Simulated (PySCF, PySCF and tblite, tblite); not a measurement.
# C5H7BrO4: a path driven as rotation about a bond, and NMR exchange

How fast is rotation about a bond in C5H7BrO4 (`COC(=O)/C(Br)=C(\O)OC`), and when do the exchanging lines merge?

Computed with tblite 0.8.0 (tight binding) and PySCF 2.14.0 (DFT, with response routines of our own); each step states its level. Atoms count from 0 throughout.

## 1. The starting structure

17 atoms, charge 0, multiplicity 1; geometry from: force field or distance geometry start.

Bonds of the start (Å): C0–H10 1.09, C0–H11 1.09, C0–H12 1.11, C0–O1 1.42, C2–C4 1.49, C2–O3 1.22, C4–Br5 1.88, C4–C6 1.36, C6–O7 1.39, C6–O8 1.39, C9–H14 1.10, C9–H15 1.10, C9–H16 1.09, O1–C2 1.37, O7–H13 0.99, O8–C9 1.41.

## 2. GFN2-xTB relaxation, start minimum

Job settings and geometry (Å):

```
{"job": {"xc": "GFN2-xTB", "basis": "xTB", "kind": "relax"}, "charge": 0, "multiplicity": 1}
C     -3.451600    -1.007000    -0.030100
O     -2.480200     0.002800     0.216700
C     -1.187800    -0.404800     0.017000
O     -0.867700    -1.513300    -0.375500
C     -0.210100     0.677700     0.301600
Br    -0.839200     2.356400     0.870400
C      1.110300     0.426700     0.120900
O      1.607800    -0.798100    -0.296500
O      2.032300     1.430000     0.388300
C      3.380000     1.055900     0.181000
H     -3.317000    -1.864200     0.632300
H     -3.431500    -1.317100    -1.076700
H     -4.449000    -0.570900     0.184500
H      0.857500    -1.421600    -0.451800
H      3.555400     0.795900    -0.868400
H      4.010200     1.922200     0.423800
H      3.673600     0.241300     0.847300
```

On the command line:

```sh
$ OMP_NUM_THREADS=1 python ens_run.py task.json out
```

This one command runs the whole study; its stages follow in the order run.

The log of the run:

```text
step      E/eV     max force
  0    -942.09288    2.326
  1    -942.28307    0.891
  2    -942.32147    0.557
  3    -942.33581    0.375
  4    -942.35205    0.347
  5    -942.36110    0.267
  6    -942.36785    0.191
  7    -942.37167    0.152
  8    -942.37393    0.134
  9    -942.37541    0.093
 10    -942.37666    0.101
 11    -942.37768    0.073
 12    -942.37843    0.054
 13    -942.37889    0.053
 14    -942.37916    0.048
 15    -942.37932    0.030
 16    -942.37944    0.036
 17    -942.37952    0.033
 18    -942.37959    0.025
 19    -942.37964    0.020
 20    -942.37971    0.019
 21    -942.37977    0.019
 22    -942.37982    0.014
 23    -942.37985    0.012
 24    -942.37987    0.015
 25    -942.37990    0.021
 26    -942.37993    0.017
 27    -942.37995    0.007
 28    -942.37995    0.005
 29    -942.37996    0.005
 30    -942.37996    0.005
 31    -942.37996    0.004
 32    -942.37996    0.003
 33    -942.37996    0.003
 34    -942.37996    0.003
```

Relaxing gained 0.287 eV and moved the atoms by 0.05 Å on average (rms).

## 3. Relaxed scan, rotation

Job settings and geometry (Å):

```
{"job": {"xc": "GFN2-xTB", "basis": "xTB", "coordinate": [["t", [1, 2, 4, 5], 0.25], ["t", [1, 2, 4, 6], 0.25], ["t", [3, 2, 4, 5], 0.25], ["t", [3, 2, 4, 6], 0.25]], "kind": "drive"}, "charge": 0, "multiplicity": 1}
C     -3.436765    -0.999687    -0.028785
O     -2.445706    -0.016512     0.219201
C     -1.186392    -0.382337     0.017491
O     -0.859190    -1.507361    -0.365530
C     -0.217863     0.643569     0.282607
Br    -0.795532     2.342931     0.866490
C      1.120066     0.403572     0.118081
O      1.577910    -0.767707    -0.288488
O      1.998310     1.358658     0.368053
C      3.370957     1.052734     0.179698
H     -3.281279    -1.866999     0.616258
H     -3.397738    -1.324403    -1.070664
H     -4.389546    -0.525201     0.189576
H      0.784518    -1.369152    -0.429729
H      3.566360     0.778418    -0.858806
H      3.908744     1.960975     0.439376
H      3.676147     0.230534     0.829891
```

The log of the run:

```text
point  coordinate     E/eV
  0    104.100     -942.33434
  1    118.500     -942.20650
  2    133.200     -942.01969
  3    148.500     -941.82764
  4    164.100     -941.68710
  5    179.700     -941.62124
  6    195.400     -941.63598
  7    211.000     -941.73528
  8    226.100     -941.87071
  9    240.700     -941.97919
 10    255.300     -942.04899
 11    269.900     -942.06974
```

The highest point is number 5, 16.4 kcal/mol above the first.

## 4. Nudged elastic band, leg 1

Changed since step 3:

```diff
@@ -1,2 +1,2 @@
-{"job": {"xc": "GFN2-xTB", "basis": "xTB", "coordinate": [["t", [1, 2, 4, 5], 0.25], ["t", [1, 2, 4, 6], 0.25], ["t", [3, 2, 4, 5], 0.25], ["t", [3, 2, 4, 6], 0.25]], "kind": "drive"}, "charge": 0, "multiplicity": 1}
+{"job": {"xc": "GFN2-xTB", "basis": "xTB", "kind": "neb"}, "charge": 0, "multiplicity": 1}
 C     -3.436765    -0.999687    -0.028785
```

The log of the run:

```text
image   E - E0 / eV
  0       0.0000
  1       0.1471
  2       0.6120
  3       0.7638
  4       0.5539
  5       0.3424
  6       0.3043
```

The highest point is number 3, 17.6 kcal/mol above the first.

## 5. Saddle search, leg 1

Job settings and geometry (Å):

```
{"job": {"xc": "GFN2-xTB", "basis": "xTB", "kind": "saddle"}, "charge": 0, "multiplicity": 1}
C     -3.175765    -1.012293    -0.627224
O     -1.948023    -0.307974    -0.465590
C     -1.309803    -0.436892     0.704258
O     -1.634615    -1.191730     1.579726
C     -0.154784     0.501804     0.773292
Br    -0.508780     2.051784     1.805932
C      1.044446     0.376523     0.186597
O      1.422546    -0.704158    -0.535526
O      1.958184     1.340640     0.316794
C      3.256337     1.103995    -0.197876
H     -3.224791    -1.847677     0.073228
H     -3.215675    -1.363594    -1.656102
H     -4.002603    -0.326648    -0.434850
H      0.727026    -1.369985    -0.561824
H      3.223882     0.896180    -1.269169
H      3.807997     2.022056    -0.009267
H      3.734421     0.267970     0.317600
```

The log of the run:

```text
step      E/eV     max force
  0    -941.61618   0.0258
  1    -941.61677   0.2024
  2    -941.61661   0.0251
  3    -941.61678   0.2063
  4    -941.61684   0.0330
  5    -941.61723   0.0165
  6    -941.61784   0.0166
  7    -941.61813   0.0230
  8    -941.61824   0.0128
  9    -941.61803   0.0801
 10    -941.61828   0.0083
 11    -941.61833   0.0079
 12    -941.61836   0.0310
 13    -941.61836   0.0036
lowest wavenumbers (cm-1): -80.0 29.4 69.2 77.2 95.6 103.3
```

Point group C1; 1 imaginary mode, 80i cm⁻¹, carried by O3, O1, C0. Steps downhill from it reached both ends.

## 6. Shieldings, start: revPBE/pcSseg-1

Job settings and geometry (Å):

```
{"job": {"kind": "nmr", "xc": "revPBE", "basis": "pcSseg-1", "pop": false}, "charge": 0, "multiplicity": 1}
C     -3.436765    -0.999687    -0.028785
O     -2.445706    -0.016512     0.219201
C     -1.186392    -0.382337     0.017491
O     -0.859190    -1.507361    -0.365530
C     -0.217863     0.643569     0.282607
Br    -0.795532     2.342931     0.866490
C      1.120066     0.403572     0.118081
O      1.577910    -0.767707    -0.288488
O      1.998310     1.358658     0.368053
C      3.370957     1.052734     0.179698
H     -3.281279    -1.866999     0.616258
H     -3.397738    -1.324403    -1.070664
H     -4.389546    -0.525201     0.189576
H      0.784518    -1.369152    -0.429729
H      3.566360     0.778418    -0.858806
H      3.908744     1.960975     0.439376
H      3.676147     0.230534     0.829891
```

The log of the run:

```text
coarse grid: 71256 points
cycle   1  E = -3068.8531011400  dE =  5.090e-01  |g| = 1.443e+00  |ddm| = 4.142e+00
cycle   2  E = -3067.7806261069  dE =  1.072e+00  |g| = 2.649e+00  |ddm| = 3.326e+00
cycle   3  E = -3068.9867867314  dE = -1.206e+00  |g| = 7.913e-01  |ddm| = 3.053e+00
cycle   4  E = -3069.0945455916  dE = -1.078e-01  |g| = 3.384e-01  |ddm| = 8.348e-01
cycle   5  E = -3069.1135955606  dE = -1.905e-02  |g| = 9.948e-02  |ddm| = 2.610e-01
cycle   6  E = -3069.1148074450  dE = -1.212e-03  |g| = 4.872e-02  |ddm| = 1.013e-01
cycle   7  E = -3069.1153572090  dE = -5.498e-04  |g| = 8.169e-03  |ddm| = 5.524e-02
cycle   8  E = -3069.1153697492  dE = -1.254e-05  |g| = 3.809e-03  |ddm| = 8.826e-03
cycle   9  E = -3069.1153725798  dE = -2.831e-06  |g| = 1.454e-03  |ddm| = 4.339e-03
final grid: 151552 points
cycle  10  E = -3069.1154843898  dE =  3.139e-06  |g| = 3.947e-03  |ddm| = 5.998e-03
cycle  11  E = -3069.1154603851  dE =  2.400e-05  |g| = 1.076e-02  |ddm| = 1.440e-02
cycle  12  E = -3069.1154880882  dE = -2.770e-05  |g| = 3.844e-04  |ddm| = 1.058e-02
cycle  13  E = -3069.1154881201  dE = -3.194e-08  |g| = 9.486e-05  |ddm| = 3.581e-04
cycle  14  E = -3069.1154881219  dE = -1.748e-09  |g| = 1.997e-05  |ddm| = 7.745e-05
cycle  15  E = -3069.1154881220  dE = -7.503e-11  |g| = 5.190e-06  |ddm| = 1.685e-05
converged SCF energy = -3069.1154881220

GIAO shielding tensors (ppm)
atom      isotropic    diamagn.    paramagn.     s11        s22        s33       span
  0 C      128.567     241.296    -112.729     98.388    111.763    175.551     77.163
  1 O      146.501     397.044    -250.544      2.468    204.619    232.415    229.948
  2 C       11.321     251.829    -240.509    -58.885     20.940     71.907    130.792
  3 O       13.428     406.778    -393.350   -156.406    -96.404    293.095    449.502
  4 C      103.323     256.629    -153.306     64.689    112.743    132.536     67.846
  5 Br    2202.941    3121.995    -919.053   1795.611   1967.283   2845.930   1050.319
  6 C       11.878     253.798    -241.920    -59.134     17.277     77.491    136.625
  7 O      155.539     397.653    -242.114     47.289    163.920    255.408    208.118
  8 O      182.001     395.348    -213.347     79.108    217.744    249.152    170.045
  9 C      127.087     241.613    -114.525     97.568    106.861    176.832     79.264
 10 H       27.693      27.823      -0.130     23.751     25.294     34.033     10.282
 11 H       27.696      27.953      -0.257     23.753     25.293     34.043     10.290
 12 H       27.889      26.672       1.218     23.913     26.292     33.464      9.551
 13 H       18.244      33.197     -14.953      5.013     17.203     32.517     27.503
 14 H       27.629      27.909      -0.281     23.732     25.209     33.945     10.214
 15 H       27.751      26.415       1.337     23.639     26.029     33.586      9.947
 16 H       27.623      27.773      -0.150     23.722     25.215     33.933     10.211
```

Wall time 65 s (1 thread of Arm Neoverse V1, shared host); peak memory 0.87 GiB.

In short: HOMO -5.10 eV, LUMO -1.43 eV; dipole 1.47 D.

## 7. Shieldings, saddle of leg 1: revPBE/pcSseg-1

Job settings and geometry (Å):

```
{"job": {"kind": "nmr", "xc": "revPBE", "basis": "pcSseg-1", "pop": false}, "charge": 0, "multiplicity": 1}
C     -3.154147    -1.021554    -0.636075
O     -1.988818    -0.228718    -0.432961
C     -1.308600    -0.402434     0.703678
O     -1.566002    -1.228968     1.536477
C     -0.173877     0.563521     0.779990
Br    -0.550451     2.148024     1.745477
C      1.038701     0.396057     0.232956
O      1.397071    -0.709863    -0.462221
O      1.979485     1.334111     0.358715
C      3.248357     1.073289    -0.214553
H     -3.111454    -1.917475    -0.013913
H     -3.183217    -1.282874    -1.692126
H     -4.034684    -0.434475    -0.371790
H      0.687126    -1.360709    -0.475229
H      3.169024     0.939464    -1.295523
H      3.850182     1.950221     0.011426
H      3.701302     0.182382     0.225674
```

The log of the run:

```text
coarse grid: 71256 points
cycle   1  E = -3068.7963221291  dE =  4.806e-01  |g| = 1.477e+00  |ddm| = 4.080e+00
cycle   2  E = -3067.6198139618  dE =  1.177e+00  |g| = 2.757e+00  |ddm| = 3.147e+00
cycle   3  E = -3068.9142623371  dE = -1.294e+00  |g| = 9.025e-01  |ddm| = 2.856e+00
cycle   4  E = -3069.0544414288  dE = -1.402e-01  |g| = 3.637e-01  |ddm| = 8.387e-01
cycle   5  E = -3069.0777079682  dE = -2.327e-02  |g| = 9.201e-02  |ddm| = 2.639e-01
cycle   6  E = -3069.0787713847  dE = -1.063e-03  |g| = 4.205e-02  |ddm| = 8.823e-02
cycle   7  E = -3069.0791482956  dE = -3.769e-04  |g| = 1.284e-02  |ddm| = 5.122e-02
cycle   8  E = -3069.0791794540  dE = -3.116e-05  |g| = 6.380e-03  |ddm| = 1.612e-02
cycle   9  E = -3069.0791891008  dE = -9.647e-06  |g| = 1.303e-03  |ddm| = 7.397e-03
final grid: 151552 points
cycle  10  E = -3069.0791931646  dE =  1.081e-06  |g| = 2.652e-03  |ddm| = 4.975e-03
cycle  11  E = -3069.0791858311  dE =  7.333e-06  |g| = 6.278e-03  |ddm| = 8.052e-03
cycle  12  E = -3069.0791945130  dE = -8.682e-06  |g| = 1.037e-03  |ddm| = 6.025e-03
cycle  13  E = -3069.0791947542  dE = -2.413e-07  |g| = 1.639e-04  |ddm| = 9.148e-04
cycle  14  E = -3069.0791947591  dE = -4.866e-09  |g| = 5.347e-05  |ddm| = 1.493e-04
cycle  15  E = -3069.0791947597  dE = -6.089e-10  |g| = 1.174e-05  |ddm| = 4.722e-05
converged SCF energy = -3069.0791947597

GIAO shielding tensors (ppm)
atom      isotropic    diamagn.    paramagn.     s11        s22        s33       span
  0 C      130.297     242.237    -111.940     91.755    120.146    178.991     87.236
  1 O      117.311     403.268    -285.957    -59.222    193.970    217.185    276.407
  2 C       17.276     254.283    -237.007    -78.676     62.776     67.728    146.404
  3 O     -116.215     401.839    -518.054   -398.592   -250.530    300.476    699.068
  4 C      107.665     254.561    -146.896     63.421    126.889    132.683     69.262
  5 Br    2052.574    3120.465   -1067.891   1584.862   1746.766   2826.094   1241.232
  6 C       25.002     251.935    -226.933    -53.491     49.803     78.695    132.186
  7 O      200.769     394.961    -194.192    136.645    229.184    236.478     99.833
  8 O      216.935     395.170    -178.235    135.798    251.446    263.561    127.763
  9 C      127.061     241.738    -114.677     98.070    105.798    177.315     79.244
 10 H       26.572      28.489      -1.917     23.053     25.509     31.154      8.101
 11 H       28.233      28.537      -0.304     23.956     26.716     34.028     10.071
 12 H       28.289      26.768       1.521     23.506     26.611     34.750     11.244
 13 H       27.304      36.257      -8.953     20.015     27.619     34.279     14.264
 14 H       27.667      28.550      -0.883     23.620     25.308     34.073     10.453
 15 H       27.810      26.486       1.325     23.801     25.758     33.872     10.071
 16 H       27.652      27.739      -0.088     23.740     25.166     34.049     10.309
```

Wall time 77 s (1 thread of Arm Neoverse V1, shared host); peak memory 0.89 GiB.

In short: HOMO -4.83 eV, LUMO -1.75 eV; dipole 3.60 D.

Orbitals, density, ELF and potential are computed afterwards from the orbital file.

Frontier orbitals at revPBE/pcSseg-1, with the share of their density that lies nearest to each atom:

| orbital | energy (eV) | lies on |
| --- | --- | --- |
| HOMO | -4.83 | C4 32 %; Br5 24 %; C6 14 % |
| LUMO | -1.75 | C2 26 %; Br5 23 %; O3 19 % |

ELF in a plane through or near 6 of the atoms.

Ten even steps from ' ' (0.00) to '@' (1.00):
```
                                                        
                                                        
                    ..::--------::                      
                  ..++####++##%%**::                    
                  ::**%%--**::%%%%==                    
                    ==%%--**--%%##::                    
                ::..  ++**==++==..                      
      ..##**  ..##%%==  ::##**::  ....    **##::        
      %%@@@@%%..##++##::**####==::****..--@@@@%%::      
      @@@@@@@@==%%**%%++##%%**..==++**++**@@@@%%::      
      ==####----++::::++++::    **####++##==++..        
          ::**@@##  ..++++..    ++##--==****::          
          ..**@@**  ++%%##::      ..  ++%%%%==          
            ::==..  --**==..          --####--          
                      ..                                
                                                        
                                                        
                                                        
                                                        
                                                        
```
The map spans 13.7 Å across and 10.8 Å up, centred on the molecule. Atoms in the plane (x, y in Å): C0 (3.3, -0.4), O1 (2.0, 0.0), Br5 (-0.2, 2.8), O8 (-2.3, 0.7), C9 (-3.4, -0.2), H15 (-4.3, 0.4).

log10 of the density (e/Å³) in the same plane.

Ten even steps from ' ' (-4.0) to '@' (2.0):
```
                        ......                          
                    ..::------::::                      
                  ::--==========--::..                  
                ..--==++******++==--::                  
                ..--==**##@@##**++--::                  
              ..::--==**##@@%%**++--::..                
      ....::::--======++******++==----::::::::..        
    ..::--======++**++++++****++======----==--::..      
    ..--==++++++##%%##********++++****++++++++==::..    
    ::==++##****######******++++**####********==--..    
    ..--==****%%**++++****++==++**####**%%**++==::..    
    ..::--++******==++****======++++++******++--::      
      ..::==++++++==++**++====----====++++++==--..      
        ..::--==----========--....::::======--::..      
          ....::::::::----::..      ..::::::::..        
                    ......            ......            
                                                        
                                                        
                                                        
                                                        
```
The map spans 13.7 Å across and 10.8 Å up, centred on the molecule. Atoms in the plane (x, y in Å): C0 (3.3, -0.4), O1 (2.0, 0.0), Br5 (-0.2, 2.8), O8 (-2.3, 0.7), C9 (-3.4, -0.2), H15 (-4.3, 0.4).

On the surface of density 0.002 e/bohr³ the electrostatic potential runs from -1.56 V near O3 to 2.60 V near H13.

## 8. Shieldings, end: revPBE/pcSseg-1

Job settings and geometry (Å):

```
{"job": {"kind": "nmr", "xc": "revPBE", "basis": "pcSseg-1", "pop": false}, "charge": 0, "multiplicity": 1}
C     -2.771853    -1.401489    -0.559152
O     -1.522571    -0.773531    -0.294271
C     -1.493365     0.006161     0.837919
O     -2.456135     0.142848     1.542743
C     -0.195934     0.611715     1.050856
Br    -0.075973     1.702866     2.593893
C      0.921830     0.484725     0.283702
O      0.992238    -0.247213    -0.830577
O      2.027494     1.118465     0.642854
C      3.176952     0.963584    -0.172372
H     -3.042747    -2.063448     0.264915
H     -2.635695    -1.966697    -1.477549
H     -3.553128    -0.649448    -0.680019
H      0.129387    -0.667933    -1.002859
H      2.986825     1.325162    -1.184931
H      3.950126     1.562003     0.302846
H      3.483147    -0.083553    -0.217102
```

The log of the run:

```text
coarse grid: 71256 points
cycle   1  E = -3068.8236419862  dE =  4.920e-01  |g| = 1.467e+00  |ddm| = 4.165e+00
cycle   2  E = -3067.4087284948  dE =  1.415e+00  |g| = 2.883e+00  |ddm| = 4.580e+00
cycle   3  E = -3068.9303493678  dE = -1.522e+00  |g| = 9.308e-01  |ddm| = 4.364e+00
cycle   4  E = -3069.0846668980  dE = -1.543e-01  |g| = 3.255e-01  |ddm| = 1.030e+00
cycle   5  E = -3069.1004094816  dE = -1.574e-02  |g| = 1.392e-01  |ddm| = 3.199e-01
cycle   6  E = -3069.1031372599  dE = -2.728e-03  |g| = 6.912e-02  |ddm| = 1.646e-01
cycle   7  E = -3069.1043347842  dE = -1.198e-03  |g| = 1.598e-02  |ddm| = 7.962e-02
cycle   8  E = -3069.1043767479  dE = -4.196e-05  |g| = 7.109e-03  |ddm| = 1.706e-02
cycle   9  E = -3069.1043885912  dE = -1.184e-05  |g| = 1.571e-03  |ddm| = 8.957e-03
cycle  10  E = -3069.1043890929  dE = -5.017e-07  |g| = 4.586e-04  |ddm| = 1.544e-03
final grid: 151552 points
cycle  11  E = -3069.1045385622  dE = -3.738e-10  |g| = 8.937e-04  |ddm| = 3.207e-03
cycle  12  E = -3069.1045377045  dE =  8.578e-07  |g| = 2.177e-03  |ddm| = 3.061e-03
cycle  13  E = -3069.1045387107  dE = -1.006e-06  |g| = 3.826e-04  |ddm| = 2.416e-03
cycle  14  E = -3069.1045387409  dE = -3.016e-08  |g| = 6.926e-05  |ddm| = 3.479e-04
cycle  15  E = -3069.1045387418  dE = -9.122e-10  |g| = 1.516e-05  |ddm| = 6.477e-05
converged SCF energy = -3069.1045387418

GIAO shielding tensors (ppm)
atom      isotropic    diamagn.    paramagn.     s11        s22        s33       span
  0 C      128.974     240.855    -111.882     96.801    115.045    175.076     78.275
  1 O      166.233     406.235    -240.002      9.959    207.461    281.278    271.318
  2 C       20.984     248.780    -227.796    -66.478     56.977     72.453    138.932
  3 O      -81.719     399.191    -480.910   -339.629   -178.393    272.865    612.494
  4 C       97.719     253.610    -155.891     74.903    100.630    117.623     42.720
  5 Br    2112.913    3119.692   -1006.779   1741.925   1767.583   2829.231   1087.306
  6 C       15.264     253.020    -237.755    -56.823     24.252     78.363    135.187
  7 O      168.104     397.317    -229.213     77.837    178.680    247.796    169.960
  8 O      185.933     393.458    -207.525     92.287    220.437    245.076    152.789
  9 C      126.931     242.438    -115.507     97.898    106.012    176.881     78.983
 10 H       27.645      27.600       0.046     23.563     25.296     34.077     10.513
 11 H       28.118      28.801      -0.683     24.288     26.401     33.666      9.379
 12 H       27.608      27.650      -0.042     23.545     25.274     34.004     10.459
 13 H       22.486      35.335     -12.849     11.070     21.721     34.667     23.597
 14 H       27.697      28.530      -0.833     23.828     25.287     33.976     10.149
 15 H       27.725      26.409       1.316     23.547     26.033     33.596     10.049
 16 H       27.708      28.465      -0.757     23.848     25.281     33.996     10.148
```

Run time: 66 s. Hardware: 1 thread of Arm Neoverse V1, shared host; peak memory 0.89 GiB.

This run: HOMO -5.13 eV, LUMO -1.42 eV; dipole 5.05 D.

(Part 1 of 2 ends here.)
